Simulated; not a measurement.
# Si5N: a trial structure relaxed

Aim: relax a trial structure of Si5N and see where it ends.

Method: DFT PBE, scalar-relativistic, plane waves, PAW.

### Step 1. The system as given

Symmetry: F-43m, No. 216, cubic system. Conventional cell: a = 6.901 Å, b = 6.901 Å, c = 6.901 Å, α = 90.00°, β = 90.00°, γ = 90.00°. Around Si (site symmetry 3m) lie 1 N at 1.84 Å and 3 Si at 1.87 Å. Si (site symmetry -43m) is surrounded by 12 Si at 2.82 Å. N (site symmetry -43m) has 4 Si at 1.84 Å as nearest neighbours.

Structure file:

```
CELL_PARAMETERS angstrom
0.00000 3.45063 3.45063
3.45063 0.00000 3.45063
3.45063 3.45063 0.00000
ATOMIC_POSITIONS crystal
Si 0.65398 0.65398 0.65398
Si 0.65398 0.65398 0.03806
Si 0.65398 0.03806 0.65398
Si 0.03806 0.65398 0.65398
Si 0.00000 0.00000 0.00000
N 0.50000 0.50000 0.50000
```

Recipe of the guess: random cell by space group and Wyckoff sites (F-43m, No. 216). Lengths come from tabulated atomic sizes and are only a guess.

### Step 2. The guess as it stands, on a coarse mesh

input.yaml

```yaml
crystal:
  lattice:
    - [0.0, 3.450632, 3.450632]
    - [3.450632, 0.0, 3.450632]
    - [3.450632, 3.450632, 0.0]
  atoms:
    - { symbol: Si, position: [0.65398123, 0.65398123, 0.65398123] }
    - { symbol: Si, position: [0.65398123, 0.65398123, 0.0380563] }
    - { symbol: Si, position: [0.65398123, 0.0380563, 0.65398123] }
    - { symbol: Si, position: [0.0380563, 0.65398123, 0.65398123] }
    - { symbol: Si, position: [0.0, 0.0, 0.0] }
    - { symbol: "N", position: [0.5, 0.5, 0.5] }
basis:
  ecutwfc: 420
kpoints:
  mp_grid: { grid: [4, 4, 4] }
hamiltonian:
  xc: pbe
scf:
  occupations: { method: gaussian, width: 0.1 }
  lower_state_search: "off"
output:
  forces: true
  stress: true
  eigenvalues: true
```

On the command line:

```sh
$ dft run input.yaml --threads 1 --pin off --max-ram 2560MiB --backend cpu --events-out ev --progress --plain --runs-dir out
```

What it wrote, shortened:

```text
Warning: RAYON_NUM_THREADS=1 ignored (pool sized by the plan → 1); use --threads N
[...]
Pseudopotentials: kind: paw
Pseudopotential: Si, paw, valence charge 4, recommended cutoff 420 eV (normal), Si.paw
Pseudopotential: N, paw, valence charge 5, recommended cutoff 420 eV (normal), N.paw
Functional definition: PBE
[...]
Crystal: 6 atoms, lattice volume = 82.172 Å³
Basis set: ecut = 420 eV, 1639 PW (Γ), exchange–correlation on 72×72×72 points (8 copies of the dense FFT grid, shifted against one another)
Bands: 19, of which v1, the nominal top of the filled ones, is band 13 counted from 1 (12 counted from 0)
Symmetry: 24 space group operations
Space group: F-43m (ITA 216), of the structure as read, at distance tolerance 4.3e-5 Å
[...]
--- Forces (eV/Å), atoms counted from 1 ---
  atom   1  Si   -12.53461580   -12.53461580   -12.53461580
  atom   2  Si    12.53461580    12.53461580   -12.53461580
  atom   3  Si    12.53461580   -12.53461580    12.53461580
  atom   4  Si   -12.53461580    12.53461580    12.53461580
  atom   5  Si    -0.00000000     0.00000000    -0.00000000
  atom   6  N     -0.00000000     0.00000000     0.00000000
[...]
--- Stress (GPa, compression-positive) ---
       67.866444       0.000000      -0.000000
        0.000000      67.866444       0.000000
       -0.000000      -0.000000      67.866444
  P = ⅓ Tr σ = 67.8664 GPa (678.664 kbar)
--- Band table (eV; the first three rows and the last of 8) ---
  k-point 0: bands = ["-9.0667", "-5.5890", "1.2815", "1.2815", "1.2815", "2.0895", "2.5567", "2.5567", "2.5567", "7.6379", "7.6379", "8.3372", "8.3372", "8.3372", "10.7026", "15.2647", "15.2647", "15.2647"]
[...]
```

Wall time 2.1 s (1 thread of Intel Xeon at 2.70GHz, shared host); peak memory 0.32 GiB.

Read-out: pressure 67.9 GPa, largest force 21.71 eV/Å, gap on this mesh none (metal). A guess like this is first relaxed loosely on the coarse mesh.

### Step 3. Spin check on a coarse mesh

input.yaml, as its differences from that of step 2:

```diff
@@ -11,3 +11,3 @@
     - { symbol: Si, position: [0.0, 0.0, 0.0] }
-    - { symbol: "N", position: [0.5, 0.5, 0.5] }
+    - { symbol: "N", position: [0.5, 0.5, 0.5], spin: 1.0 }
 basis:
@@ -25 +25,4 @@
   eigenvalues: true
+  populations: true
+magnetization:
+  spin_polarized: true
```

On the command line:

```sh
$ dft run input.yaml --threads 1 --pin off --max-ram 2560MiB --backend cpu --events-out ev --progress --plain --runs-dir out
```

What it wrote, shortened:

```text
[...]
SCF converged after 15 iterations
Magnetization: 0.0000 μB (12.5000 up, 12.5000 down)
Absolute magnetization: 0.0000 μB (∫|ρ↑−ρ↓|, with the PAW one-centre terms)
Spin contamination: 0.0000 ħ² per cell (⟨S²⟩ above its minimum at these occupations)
[...]
--- Löwdin populations: 6 sites ---
  site symbol       q [e]    m [muB]
     0     Si      3.5446    -0.0000
     1     Si      3.5446    -0.0000
     2     Si      3.5446    -0.0000
     3     Si      3.5446    -0.0000
     4     Si      4.2683     0.0000
     5      N      5.8066    -0.0000
  spilling = 0.029873 (of n_electrons = 25.000000)
```

Wall time 7.5 s (1 thread of Intel Xeon at 2.70GHz, shared host); peak memory 0.34 GiB.

By site:

```csv
atom,Löwdin electrons
Si1,3.54
Si2,3.54
Si3,3.54
Si4,3.54
Si5,4.27
N6,5.81
```

The Löwdin counts miss 0.75 of the 25 electrons, which the atomic orbitals do not span, so they are no charges.

The same cell is solved with trial moments on N. The largest site moment that stays is 0.00 μB and the cell's total 0.00 μB. The workflow keeps spin only above 0.25 μB on a site, so the next run goes without spin.

### Step 4. Rough relaxation on the coarse mesh

input.yaml, as its differences from that of step 3:

```diff
@@ -11,3 +11,3 @@
     - { symbol: Si, position: [0.0, 0.0, 0.0] }
-    - { symbol: "N", position: [0.5, 0.5, 0.5], spin: 1.0 }
+    - { symbol: "N", position: [0.5, 0.5, 0.5] }
 basis:
@@ -25,4 +25,6 @@
   eigenvalues: true
-  populations: true
-magnetization:
-  spin_polarized: true
+relax:
+  adjacent_minimum: "off"
+  f_tol: 0.04
+  max_steps: 70
+  cell: { stress_tol: 0.4 }
```

On the command line:

```sh
$ dft run input.yaml --threads 1 --pin off --max-ram 2560MiB --backend cpu --events-out ev --progress --plain --runs-dir out
```

What it wrote:

```text
Warning: RAYON_NUM_THREADS=1 ignored (pool sized by the plan → 1); use --threads N
Engine: dft, x86_64-unknown-linux-gnu
[... 4 set-up lines as earlier in the session ...]
  parameter kappa = 0.804
  parameter beta = 0.06672455060314922
  exchange = pbe_x(kappa = kappa, mu = beta*pi^2/3)
  correlation = pbe_c(beta = beta)
Crystal: 6 atoms, lattice volume = 82.172 Å³
Basis set: ecut = 420 eV, 1639 PW (Γ), exchange–correlation on 72×72×72 points (8 copies of the dense FFT grid, shifted against one another)
Bands: 19, of which v1, the nominal top of the filled ones, is band 13 counted from 1 (12 counted from 0)
[... 2 set-up lines as earlier in the session ...]
k-points: 8 of 64 (time reversal used)
Non-local potential: Si, projectors of the file, l = 0: 2, l = 1: 2, l = 2: 2
Non-local potential: N, projectors of the file, l = 0: 2, l = 1: 2, l = 2: 1
PAW form: soft (Blöchl's): semilocal exchange-correlation on the pseudo side does not see the compensation charge
PAW one-centre angular grid: Si, 110 points (default); XC on 64 Gauss nodes
PAW one-centre angular grid: N, 110 points (default); XC on 64 Gauss nodes
Initial density: superposition of atomic densities (neutral atoms: chi_scale 0, normalization atom), corrected by the library's trained network
Initial wavefunctions: pseudopotential atomic-orbital guess
Functional: x = pbe(κ = 0.804, μ = 0.2195149727645171), c = pbe(β = 0.06672455060314922)
SCF iter   1: F=—  HF=-3548.984160 eV  |F-HF|=—  |Δ(HF+E_count)|=         —  Δρ=1.50e-2  dr2=4.08e-1  ethr=1.77e-3  ⟨swp⟩=7.0  Hψ=1025  notcnv=0
preconditioner: auto → LDOS  [insulator: Δε(μ)=0.389 eV  Ē_g=10.425 eV  σ=0.100 eV  W_gap=0.75  n_scr=14 (ndim 8)  ℏωp=20.5 eV  f_vac=0.011  D(μ)=2.25/eV (n_scr^D=14)  ε∞_Penn≈4.9  β→1.0]
SCF iter   2: F=—  HF=-3548.900151 eV  |F-HF|=—  |Δ(HF+E_count)|=   8.40e-2  Δρ=6.26e-3  dr2=6.00e-2  ethr=1.63e-3  ⟨swp⟩=3.0  Hψ=317  notcnv=0  defer=12
preconditioner: auto → none  [insulator: Δε(μ)=0.372 eV  Ē_g=10.510 eV  σ=0.100 eV  W_gap=0.75  n_scr=14 (ndim 8)  ℏωp=20.5 eV  f_vac=0.005  D(μ)=2.25/eV (n_scr^D=14)  ε∞_Penn≈4.8  β→0.5]
SCF iter   3: F=—  HF=-3548.902226 eV  |F-HF|=—  |Δ(HF+E_count)|=   2.08e-3  Δρ=8.00e-3  dr2=7.56e-2  ethr=2.40e-4  ⟨swp⟩=2.8  Hψ=289  notcnv=0  defer=12
SCF iter   4: F=—  HF=-3548.883488 eV  |F-HF|=—  |Δ(HF+E_count)|=   1.87e-2  Δρ=1.02e-3  dr2=5.89e-4  ethr=2.40e-4  ⟨swp⟩=2.1  Hψ=291  notcnv=0  defer=13
SCF iter   5: F=—  HF=-3548.883614 eV  |F-HF|=—  |Δ(HF+E_count)|=   1.25e-4  Δρ=2.94e-4  dr2=3.21e-5  ethr=2.35e-6  ⟨swp⟩=2.5  Hψ=265  notcnv=0  defer=13
SCF iter   6: F=—  HF=-3548.883699 eV  |F-HF|=—  |Δ(HF+E_count)|=   8.53e-5  Δρ=5.00e-5  dr2=9.11e-7  ethr=1.29e-7  ⟨swp⟩=2.4  Hψ=227  notcnv=0  defer=13
SCF iter   7: F=-3548.883700 eV  HF=-3548.883700 eV  |F-HF|=7.13e-10  |Δ(HF+E_count)|=   8.31e-7  Δρ=2.93e-6  dr2=6.44e-9  ethr=4.00e-10  ⟨swp⟩=11.4  Hψ=892  notcnv=0
SCF 1 converged in 7 iterations: F = -3548.883700 eV  dr2 = 6.44e-9
relax step   1: F+E_penalty+E_count = -3548.88369991 eV  Δ(F+E_penalty+E_count) = +0.000e0 eV  max|allowed force component| = 1.253e1 eV/Å  Δτ_max = 0.0000 Å  P = +67.867 GPa  Ω = 82.172 Å³  (7 SCF iters, dr2 threshold 1.00e-7 eV, accepted)
Crystal: 6 atoms, lattice volume = 94.787 Å³
Basis set: ecut = 420 eV, 1837 PW (Γ), exchange–correlation on 72×72×72 points (8 copies of the dense FFT grid, shifted against one another)
Initial density: handed on by an earlier stage of this run
Initial wavefunctions: those handed on with the density
SCF iter   1: F=—  HF=-3558.491483 eV  |F-HF|=—  |Δ(HF+E_count)|=         —  Δρ=4.61e-2  dr2=4.81e0  ethr=3.10e-3  ⟨swp⟩=6.2  Hψ=851  notcnv=0  defer=1
preconditioner: auto → LDOS  [metal: Δε(μ)=0.062 eV  Ē_g=8.604 eV  σ=0.100 eV  W_gap=0.33  n_scr=14 (ndim 8)  ℏωp=18.3 eV  f_vac=0.020  D(μ)=3.11/eV (n_scr^D=14)  β→1.0]
SCF iter   2: F=—  HF=-3556.986136 eV  |F-HF|=—  |Δ(HF+E_count)|=    1.51e0  Δρ=2.96e-2  dr2=8.41e-1  ethr=3.10e-3  ⟨swp⟩=4.0  Hψ=446  notcnv=0  defer=10
SCF iter   3: F=—  HF=-3556.983896 eV  |F-HF|=—  |Δ(HF+E_count)|=   2.24e-3  Δρ=5.11e-3  dr2=1.70e-2  ethr=3.10e-3  ⟨swp⟩=2.9  Hψ=269  notcnv=0  defer=11
SCF iter   4: F=—  HF=-3556.988593 eV  |F-HF|=—  |Δ(HF+E_count)|=   4.70e-3  Δρ=1.10e-3  dr2=1.02e-3  ethr=6.82e-5  ⟨swp⟩=2.5  Hψ=301  notcnv=0  defer=11
SCF iter   5: F=—  HF=-3556.988311 eV  |F-HF|=—  |Δ(HF+E_count)|=   2.82e-4  Δρ=2.81e-4  dr2=6.13e-5  ethr=4.08e-6  ⟨swp⟩=2.0  Hψ=235  notcnv=0  defer=11
SCF iter   6: F=—  HF=-3556.988258 eV  |F-HF|=—  |Δ(HF+E_count)|=   5.31e-5  Δρ=3.55e-5  dr2=4.31e-7  ethr=2.40e-9  ⟨swp⟩=11.0  Hψ=1129  notcnv=0
SCF iter   7: F=-3556.988259 eV  HF=-3556.988259 eV  |F-HF|=4.92e-9  |Δ(HF+E_count)|=   5.80e-7  Δρ=5.86e-6  dr2=1.98e-8  ethr=1.72e-9  ⟨swp⟩=3.8  Hψ=626  notcnv=0
SCF 2 converged in 7 iterations: F = -3556.988259 eV  dr2 = 1.98e-8
relax step   2: F+E_penalty+E_count = -3556.98825860 eV  Δ(F+E_penalty+E_count) = -8.105e0 eV  max|allowed force component| = 3.032e0 eV/Å  Δτ_max = 0.1024 Å  P = +16.646 GPa  Ω = 94.787 Å³  energy of the carried Pulay correction = -1.023e-2 eV  (7 SCF iters, dr2 threshold 6.00e-7 eV, accepted)
Crystal: 6 atoms, lattice volume = 99.908 Å³
Basis set: ecut = 420 eV, 1917 PW (Γ), exchange–correlation on 72×72×72 points (8 copies of the dense FFT grid, shifted against one another)
iter 1 solved again at ethr=1.44e-3 eV; its pass at ethr=3.10e-3 eV (dr2=3.61e-1 eV) is discarded
SCF iter   1: F=—  HF=-3558.001689 eV  |F-HF|=—  |Δ(HF+E_count)|=         —  Δρ=1.19e-2  dr2=3.49e-1  ethr=1.44e-3  ⟨swp⟩=1.0  Hψ=1008  notcnv=0
preconditioner: auto → LDOS  [metal: Δε(μ)=0.072 eV  Ē_g=8.398 eV  σ=0.100 eV  W_gap=0.38  n_scr=14 (ndim 8)  ℏωp=17.8 eV  f_vac=0.014  D(μ)=3.13/eV (n_scr^D=14)  β→1.0]
SCF iter   2: F=—  HF=-3557.897393 eV  |F-HF|=—  |Δ(HF+E_count)|=   1.04e-1  Δρ=7.42e-3  dr2=6.20e-2  ethr=1.40e-3  ⟨swp⟩=3.2  Hψ=336  notcnv=0
SCF iter   3: F=—  HF=-3557.894374 eV  |F-HF|=—  |Δ(HF+E_count)|=   3.02e-3  Δρ=2.33e-3  dr2=4.92e-3  ethr=2.48e-4  ⟨swp⟩=2.4  Hψ=305  notcnv=0  defer=7
SCF iter   4: F=—  HF=-3557.894225 eV  |F-HF|=—  |Δ(HF+E_count)|=   1.50e-4  Δρ=1.16e-3  dr2=1.11e-3  ethr=1.97e-5  ⟨swp⟩=2.0  Hψ=249  notcnv=0  defer=7
SCF iter   5: F=—  HF=-3557.894035 eV  |F-HF|=—  |Δ(HF+E_count)|=   1.89e-4  Δρ=2.92e-4  dr2=2.68e-5  ethr=4.43e-6  ⟨swp⟩=2.1  Hψ=234  notcnv=0  defer=7
SCF iter   6: F=—  HF=-3557.894046 eV  |F-HF|=—  |Δ(HF+E_count)|=   1.07e-5  Δρ=5.28e-5  dr2=7.54e-7  ethr=1.07e-7  ⟨swp⟩=3.0  Hψ=250  notcnv=0  defer=7
SCF iter   7: F=-3557.894047 eV  HF=-3557.894047 eV  |F-HF|=2.76e-9  |Δ(HF+E_count)|=   5.99e-7  Δρ=5.22e-6  dr2=1.41e-8  ethr=2.40e-9  ⟨swp⟩=9.4  Hψ=855  notcnv=0
SCF 3 converged in 7 iterations: F = -3557.894047 eV  dr2 = 1.41e-8
relax step   3: F+E_penalty+E_count = -3557.89404679 eV  Δ(F+E_penalty+E_count) = -9.058e-1 eV  max|allowed force component| = 1.366e0 eV/Å  Δτ_max = 0.0342 Å  P = +7.577 GPa  Ω = 99.908 Å³  energy of the carried Pulay correction = -1.398e-2 eV  (7 SCF iters, dr2 threshold 6.00e-7 eV, accepted)
[... 11 lines left out ...]
relax step   4: F+E_penalty+E_count = -3558.22059817 eV  Δ(F+E_penalty+E_count) = -3.266e-1 eV  max|allowed force component| = 4.388e-1 eV/Å  Δτ_max = 0.0290 Å  P = +2.352 GPa  Ω = 104.617 Å³  energy of the carried Pulay correction = -1.724e-2 eV  (6 SCF iters, dr2 threshold 6.00e-7 eV, accepted)
[... 10 lines left out ...]
relax step   5: F+E_penalty+E_count = -3558.26667216 eV  Δ(F+E_penalty+E_count) = -4.607e-2 eV  max|allowed force component| = 6.026e-2 eV/Å  Δτ_max = 0.0204 Å  P = -0.238 GPa  Ω = 107.910 Å³  energy of the carried Pulay correction = -1.944e-2 eV  (6 SCF iters, dr2 threshold 6.00e-7 eV, accepted)
[... 9 lines left out ...]
relax step   6: F+E_penalty+E_count = -3558.26777452 eV  Δ(F+E_penalty+E_count) = -1.102e-3 eV  max|allowed force component| = 8.638e-4 eV/Å  Δτ_max = 0.0026 Å  P = +0.007 GPa  Ω = 107.550 Å³  energy of the carried Pulay correction = -1.920e-2 eV  (5 SCF iters, dr2 threshold 2.27e-7 eV, accepted)
[... 10 lines left out ...]
relax step   7: F+E_penalty+E_count = -3558.33482571 eV  Δ(F+E_penalty+E_count) = -6.705e-2 eV  max|allowed force component| = 7.611e-3 eV/Å  Δτ_max = 0.0000 Å  P = +0.718 GPa  Ω = 107.550 Å³  stress off target by 7.18e-1 GPa  SCF on the basis re-selected at this cell (its energy is not comparable with the rows above)  (6 SCF iters)
[... 11 lines left out ...]
relax step   8: F+E_penalty+E_count = -3558.33643929 eV  Δ(F+E_penalty+E_count) = -1.614e-3 eV  max|allowed force component| = 1.731e-3 eV/Å  Δτ_max = 0.0001 Å  P = +0.052 GPa  Ω = 108.473 Å³  energy of the carried Pulay correction = -5.871e-4 eV  (5 SCF iters, dr2 threshold 6.00e-7 eV, accepted)
iter 1 solved again at ethr=5.35e-7 eV; its pass at ethr=3.10e-3 eV (dr2=1.34e-4 eV) is discarded
SCF iter   1: F=—  HF=-3558.336958 eV  |F-HF|=—  |Δ(HF+E_count)|=         —  Δρ=1.99e-5  dr2=1.11e-7  ethr=5.35e-7  ⟨swp⟩=3.1  Hψ=1332  notcnv=0
eigensolver tolerance schedule: the retry pair's looser diagonalisation over-reported the residual by 1209.41 of it (diagonalisation noise at 0.26 of the residual, at the tolerance the schedule requests for it); recorded, not acted on — ethr = c·dr2/N_el stays at c = 1.0e-1
preconditioner: auto → LDOS  [metal: Δε(μ)=0.085 eV  Ē_g=7.988 eV  σ=0.100 eV  W_gap=0.41  n_scr=14 (ndim 8)  ℏωp=17.1 eV  f_vac=0.013  D(μ)=2.79/eV (n_scr^D=14)  β→1.0]
SCF iter   2: F=—  HF=-3558.336983 eV  |F-HF|=—  |Δ(HF+E_count)|=   2.56e-5  Δρ=6.45e-6  dr2=6.27e-8  ethr=4.42e-10  ⟨swp⟩=3.4  Hψ=356  notcnv=0
SCF iter   3: F=—  HF=-3558.336983 eV  |F-HF|=—  |Δ(HF+E_count)|=   5.49e-9  Δρ=3.31e-6  dr2=1.70e-8  ethr=2.51e-10  ⟨swp⟩=2.0  Hψ=252  notcnv=0
SCF iter   4: F=-3558.336983 eV  HF=-3558.336983 eV  |F-HF|=1.63e-9  |Δ(HF+E_count)|=   1.92e-9  Δρ=1.06e-6  dr2=2.39e-9  ethr=1.54e-11  ⟨swp⟩=4.9  Hψ=762  notcnv=0
SCF 9 converged in 4 iterations: F = -3558.336983 eV  dr2 = 2.39e-9
relax step   9: F+E_penalty+E_count = -3558.33698332 eV  Δ(F+E_penalty+E_count) = -5.440e-4 eV  max|allowed force component| = 1.777e-3 eV/Å  Δτ_max = 0.0000 Å  P = +0.054 GPa  Ω = 108.473 Å³  stress off target by 5.39e-2 GPa  SCF on the basis re-selected at this cell (its energy is not comparable with the rows above)  (4 SCF iters)
basis re-selected at this cell: Δ(F+E_penalty+E_count) = -5.440e-4 eV, ΔP = +0.002 GPa vs the last step (what re-selecting the basis moved, of the pressure what is left beyond the Pulay correction that the steps carried, after the strain that the cell walked since its last selection, with what the two solves' SCF thresholds leave and, on support functions, any second-order correction that the steps lacked; it is no measure of the basis error at this ecutwfc). This SCF's stress stands 5.39e-2 GPa from its target on what of the cell is left free (relax.cell.stress_tol is 4.00e-1 GPa) and its largest allowed force component is 1.78e-3 eV/Å (relax.f_tol is 4.00e-2 eV/Å): within both
SCF converged after 4 iterations
Free energy (F): -3558.336983 eV
Harris-Foulkes:  -3558.336983 eV  (|F-HF|=1.63e-9)
Internal energy: -3558.323052 eV  (E = F + TS)
E sigma→0 (E₀):  -3558.330018 eV
Entropy (-TS):   -0.013931 eV (-2.322 meV/atom)
Fermi energy:    7.022164 eV
--- Per-component energies (eV) ---
  E_band       = 1.670958
  E_kinetic    = 334.090324
  E_local      = -554.137835  (includes V_loc(G=0)·N_el)
  E_nonlocal   = 172.583840
  E_hartree    = 194.091354
  E_xc         = -335.669513
  E_vxc        = -309.573671  (∫ρ·V_xc dr)
  E_paw        = -2688.817721  (= ΣΔE_a)
  E_vpaw       = -29.474376  (= ΣTr[D̂ρ^β])
  E_aug_tail   = 0.000132  (compensation charges beyond the density's cutoff)
  E_ewald      = -680.463633
  E_smearing   = -0.013931  (= −TS)
  E_closure    = 0.000000  (closes the sum)
  Σ components = -3558.336983   (vs F -3558.336983, Δ=0.00e0)
--- Forces (eV/Å), atoms counted from 1 ---
  atom   1  Si     0.00177732     0.00177732     0.00177732
  atom   2  Si    -0.00177732    -0.00177732     0.00177732
  atom   3  Si    -0.00177732     0.00177732    -0.00177732
  atom   4  Si     0.00177732    -0.00177732    -0.00177732
  atom   5  Si     0.00000000    -0.00000000    -0.00000000
  atom   6  N      0.00000000     0.00000000     0.00000000
  max |Σ_I F_I| component: 6.60e-16 eV/Å
--- Stress (GPa, compression-positive) ---
        0.053918      -0.000000      -0.000000
       -0.000000       0.053918      -0.000000
       -0.000000      -0.000000       0.053918
  P = ⅓ Tr σ = 0.0539 GPa (0.539 kbar)
--- Band table (eV; the first three rows and the last of 8) ---
  k-point 0: bands = ["-12.0240", "-5.1306", "-2.2225", "-2.2225", "-2.2225", "0.6449", "1.5007", "1.5007", "1.5007", "4.9972", "4.9972", "5.5659", "5.5659", "5.5659", "6.9722", "10.6288", "10.6288", "10.6288", "13.3564"]
  k-point 1: bands = ["-11.9852", "-5.3040", "-2.3103", "-2.3103", "-2.1217", "-0.1354", "1.5936", "1.5936", "2.5096", "4.6983", "4.6983", "5.3347", "6.6260", "6.6260", "8.7520", "9.3755", "10.3346", "10.3346", "11.1269"]
  k-point 2: bands = ["-11.9453", "-5.4567", "-2.3901", "-2.3901", "-2.2339", "-0.0024", "1.6097", "1.6097", "2.2298", "5.1256", "5.1256", "6.9087", "6.9087", "7.2276", "7.8946", "9.4734", "9.4734", "9.6476", "10.9105"]
  k-point 7: bands = ["-11.9203", "-5.4500", "-2.9637", "-2.7732", "-1.0771", "-0.5694", "0.5861", "2.2756", "4.1721", "4.6608", "5.4723", "5.7110", "7.1655", "8.0770", "8.3767", "8.7716", "9.2085", "10.2502", "10.2569"]
--- Relaxed structure (7 steps of the walk, 7 accepted, 2 SCFs on fresh bases) ---
  F+E_penalty+E_count = -3558.33698332 eV   max|allowed force component| = 1.777e-3 eV/Å   (the final SCF, on the basis selected at the relaxed cell)
  cell:  # Å, volume = 108.4732 Å³
    - [5.810303367855431e-33, 3.7852756246893655, 3.7852756246893655]
    - [3.7852756246893655, -2.5914737083325907e-33, 3.7852756246893655]
    - [3.7852756246893655, 3.7852756246893655, 4.538067591564997e-35]
  atoms:
    - { symbol: Si, position: [0.6386424605064613, 0.6386424605064613, 0.6386424605064613] }
    - { symbol: Si, position: [0.6386424605064613, 0.6386424605064613, 0.08407261848061576] }
    - { symbol: Si, position: [0.6386424605064613, 0.08407261848061576, 0.6386424605064613] }
    - { symbol: Si, position: [0.08407261848061576, 0.6386424605064613, 0.6386424605064613] }
    - { symbol: Si, position: [1.9425584281493854e-17, 2.118578094124918e-17, 2.227436667764677e-17] }
    - { symbol: N, position: [0.49999999999999994, 0.49999999999999994, 0.49999999999999994] }
```

Run time: 17 s. Hardware: 1 thread of Intel Xeon at 2.70GHz, shared host; peak memory 0.35 GiB.

Step by step:

| step | energy from step 1 (eV/cell) | largest force component (eV/Å) | pressure (GPa) | volume (Å³) |
| --- | --- | --- | --- | --- |
| 1 | 0.0000 | 12.5346 | 67.87 | 82.17 |
| 2 | -8.1046 | 3.0319 | 16.65 | 94.79 |
| 3 | -9.0103 | 1.3655 | 7.58 | 99.91 |
| 4 | -9.3369 | 0.4388 | 2.35 | 104.62 |
| 5 | -9.3830 | 0.0603 | -0.24 | 107.91 |
| 6 | -9.3841 | 0.0009 | 0.01 | 107.55 |
| 7 | -9.4511 | 0.0076 | 0.72 | 107.55 |
| 8 | -9.4527 | 0.0017 | 0.05 | 108.47 |
| 9 | -9.4533 | 0.0018 | 0.05 | 108.47 |

Step 1 is the start. Steps 7, 9 each repeat the geometry before them on a plane-wave basis chosen anew, so the energy can jump there without any move.

Lengths and angles in the start's conventional setting:

|  | before | after | change |
| --- | --- | --- | --- |
| a (Å) | 6.901 | 7.571 | +9.7 % |
| b (Å) | 6.901 | 7.571 | +9.7 % |
| c (Å) | 6.901 | 7.571 | +9.7 % |
| volume (Å³/atom) | 13.70 | 18.08 | +32.0 % |
| shortest distance (Å) | 1.841 | 1.818 | -1.2 % |
| space group (0.01 Å) | F-43m | F-43m | same |

Forces and stress were held to the start's 24 operations: a distortion of lower symmetry was not tested.

[end of part 1 of 2]
